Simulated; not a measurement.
**Ge2Mo (element-swapped structure): how the settings move a single-point run**

How sensitive is a single-point run of Ge2Mo (element-swapped structure) to its settings? A reference run comes first, then four runs with altered input.

Computed with an electronic-structure code (reference: DFT r2SCAN, plane waves, PAW, scalar-relativistic, no spin polarisation, unless a step's input says otherwise).

## (1) The structure to begin with

It takes space group I4/mcm (No. 140, tetragonal). The conventional cell has a = 5.536 Å, b = 5.536 Å, c = 4.736 Å, α = 90.00°, β = 90.00°, γ = 90.00°. Mo (site symmetry 422) is surrounded by 2 Mo at 2.37 Å and 8 Ge at 2.41 Å. Ge (site symmetry m2m) has 1 Ge at 2.39 Å and 4 Mo at 2.41 Å as nearest neighbours.

As a file:

```
Mo Ge
1.0
    -2.76794    2.76794    2.36778
     2.76794   -2.76794    2.36778
     2.76794    2.76794   -2.36778
Mo Ge
2 4
Direct
  0.25000 0.25000 0.00000
  0.75000 0.75000 0.00000
  0.65290 0.15290 0.80580
  0.15290 0.34710 0.50000
  0.34710 0.84710 0.19420
  0.84710 0.65290 0.50000
```

## (2) The reference run

input.yaml

```yaml
crystal:
  lattice:
    - [-2.767942, 2.767942, 2.367776]
    - [2.767942, -2.767942, 2.367776]
    - [2.767942, 2.767942, -2.367776]
  atoms:
    - { symbol: Mo, position: [0.25, 0.25, 0.0] }
    - { symbol: Mo, position: [0.75, 0.75, 0.0] }
    - { symbol: Ge, position: [0.6529, 0.1529, 0.8058] }
    - { symbol: Ge, position: [0.1529, 0.3471, 0.5] }
    - { symbol: Ge, position: [0.3471, 0.8471, 0.1942] }
    - { symbol: Ge, position: [0.8471, 0.6529, 0.5] }
  symmetry: { tolerance: 0.0003 }
kpoints:
  mp_grid: { grid: [5, 5, 5], shift: [0, 0, 0] }
magnetization:
  spin_polarized: false
scf:
  occupations: { method: fermi_dirac }
hamiltonian:
  pseudopotentials: { kind: paw }
  xc: r2scan
basis:
  ecutwfc: 500
output:
  forces: true
  stress: true
  eigenvalues: true
  write_density: true
  write_potential: true
  elf: true
  volumetric_format: npy
```

Run with:

```sh
dft run input.yaml --threads 1 --pin off --max-ram 2560MiB --backend cpu --events-out ev --progress --plain --runs-dir out
```

## (3) Variant: preconditioner kerker, eigensolver.kind davidson, xc_grid 3

Edit input.yaml of step 2 so:

```diff
@@ -19,2 +19,4 @@
   occupations: { method: fermi_dirac }
+  mixing: { preconditioner: kerker }
+  eigensolver: { kind: davidson }
 hamiltonian:
@@ -24,2 +26,3 @@
   ecutwfc: 500
+  xc_grid: 3
 output:
@@ -28,5 +31 @@
   eigenvalues: true
-  write_density: true
-  write_potential: true
-  elf: true
-  volumetric_format: npy
```

## (4) Changed: ecutrho_ratio 8

Edit input.yaml of step 2 so:

```diff
@@ -24,2 +24,3 @@
   ecutwfc: 500
+  ecutrho_ratio: 8
 output:
@@ -28,5 +29 @@
   eigenvalues: true
-  write_density: true
-  write_potential: true
-  elf: true
-  volumetric_format: npy
```

## (5) Variant: mp_grid.grid [2, 2, 2], xc_grid 4

Edit input.yaml of step 2 so:

```diff
@@ -14,3 +14,3 @@
 kpoints:
-  mp_grid: { grid: [5, 5, 5], shift: [0, 0, 0] }
+  mp_grid: { grid: [2, 2, 2], shift: [0, 0, 0] }
 magnetization:
@@ -24,2 +24,3 @@
   ecutwfc: 500
+  xc_grid: 4
 output:
@@ -28,5 +29 @@
   eigenvalues: true
-  write_density: true
-  write_potential: true
-  elf: true
-  volumetric_format: npy
```

## (6) Variant: symmetry.detect false, tolerance left out

Edit input.yaml of step 2 so:

```diff
@@ -12,3 +12,3 @@
     - { symbol: Ge, position: [0.8471, 0.6529, 0.5] }
-  symmetry: { tolerance: 0.0003 }
+  symmetry: { detect: false }
 kpoints:
@@ -28,5 +28 @@
   eigenvalues: true
-  write_density: true
-  write_potential: true
-  elf: true
-  volumetric_format: npy
```

Before running it: what results should come out? Wanted: for each run, ending; energy change; pressure; gap; force.

**Answer**, as computed:

```csv
run,ending,energy change,pressure (GPa),gap (eV),force (eV/Å),cycles,time
reference,converged,0,102.0,0.00,2.13,8,12 s
"1: preconditioner kerker, eigensolver.kind davidson, xc_grid 3",converged,0.0 meV/atom,102.0,0.00,2.13,8,12 s
2: ecutrho_ratio 8,converged,0.0 meV/atom,102.0,0.00,2.13,8,11 s
"3: mp_grid.grid [2, 2, 2], xc_grid 4",converged,+49.6 meV/atom,104.1,0.00,1.73,8,3.4 s
"4: symmetry.detect false, tolerance left out",converged,0.0 meV/atom,102.0,0.00,2.13,8,52 s
```

Times don't compare one to one where runs were asked for different outputs or read a saved state (see the inputs); cycles may leave out searches for a lower state.

Residual by cycle in the longest SCF loop of each run; runs are numbered as in the table. The quantity is the density residual dr2, in eV.

```csv
cycle,reference,run 1,run 2,run 3,run 4
1,0.106,0.105,0.106,0.187,0.106
2,0.0273,0.0276,0.0273,0.0338,0.0273
3,0.00733,0.00755,0.00733,0.00776,0.00733
4,2.9e-4,3.0e-4,2.9e-4,2.8e-4,2.9e-4
5,1.8e-5,2.3e-5,1.8e-5,6.9e-5,1.8e-5
6,1.3e-6,1.6e-6,1.3e-6,6.9e-6,1.3e-6
7,1.7e-7,2.5e-7,1.8e-7,2.5e-7,1.7e-7
8,2.5e-8,2.6e-8,2.5e-8,1.2e-8,2.5e-8
```

What this shows: Of the converged runs whose energies compare with the reference's, «mp_grid.grid [2, 2, 2], xc_grid 4» moves the energy most (+49.6 meV/atom). Of the variants the dearest is «symmetry.detect false, tolerance left out» (52 s), the cheapest «mp_grid.grid [2, 2, 2], xc_grid 4» (3.4 s), on a shared host. The structure is not at rest: the sound run finds 102 GPa, so these are no properties of the relaxed crystal. The reference leaves spin out although Mo can carry a moment, so its state need not be the lowest.

The reference has limits of its own: its mesh is coarse for a cell with so small a gap or none; the structure is made up and not relaxed.

Timing: 5 timed runs behind this (inputs of 6 atoms) took 3.4 to 52 s of wall time each (median 12 s), on one thread of Arm Neoverse V2. The machines were shared with other jobs. The program was a development build.
